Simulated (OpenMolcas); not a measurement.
**SnH3F (SMILES [F][SnH3]): an attempt with OpenMolcas**

Aim: a single-point energy of SnH3F.

The results are computed with OpenMolcas 26.06.

2 further runs of the same task are left out: 2 set aside as unsound or not needed.

### 1 The structure to begin with

SnH3F: 5 atoms, total charge 0, spin state singlet. As SMILES, `[F][SnH3]`. The coordinates come from a PBE0-D4/def2-TZVP relaxation.

Bond lengths: F1–Sn2 1.926 Å, Sn2–H3 1.701 Å, Sn2–H4 1.701 Å, Sn2–H5 1.701 Å. Angles: F1–Sn2–H3 104.7°, F1–Sn2–H4 104.7°, F1–Sn2–H5 104.7°, H3–Sn2–H4 113.8°, H3–Sn2–H5 113.8°, H4–Sn2–H5 113.8°.

### 2 The job

mol.inp reads:

```
* FH3Sn CCSD

&GATEWAY
 Coord
 5
 angstrom
 F       -1.285000       0.718300       1.005000
 Sn       0.100400      -0.065900      -0.079000
 H       -0.528400      -0.054800      -1.659100
 H        0.318900      -1.626500       0.560600
 H        1.444100       0.955200       0.131000
 Basis=ANO-R0
 Group=NoSym
 RICD
 aCD

&SEWARD

&SCF
 PrOrbitals=1 1

&CHCC
 Frozen=19
```

Command:

```console
$ export MOLCAS_MEM=1
$ pymolcas mol.inp > mol.log
```

Log:

```text
--- Start Module: gateway ---

                                              &GATEWAY

                       available to each process: 1.0 MB of memory, 1 thread

---------------------------------------------------------------------------------------------
  Nr.	 Label		Type		Offset		Length	   Atime	  Address
---------------------------------------------------------------------------------------------
  1	FILETABL    	CHAR	-59919581647624	       26929           5	[0xaaaab9ef4060]
---------------------------------------------------------------------------------------------
Maximal available memory for Molcas = 973071
 ?mma_allo_?D: error: out-of-memory
 label: dbsc
  available (kB):          973
  required  (kB):         1456

--- Stop Module: gateway /rc=-6 ---

.########################.
.# Non-zero return code #.
.########################.

    Timing: Wall=0.03 User=0.02 System=0.01
```

Wall time 0.2 s (1 thread of Arm Neoverse V2, shared host).

### 3 Diagnosis

The run ended with an error.

The telling line is `?mma_allo_?D: error: out-of-memory`. What is wrong: too little memory is allowed.
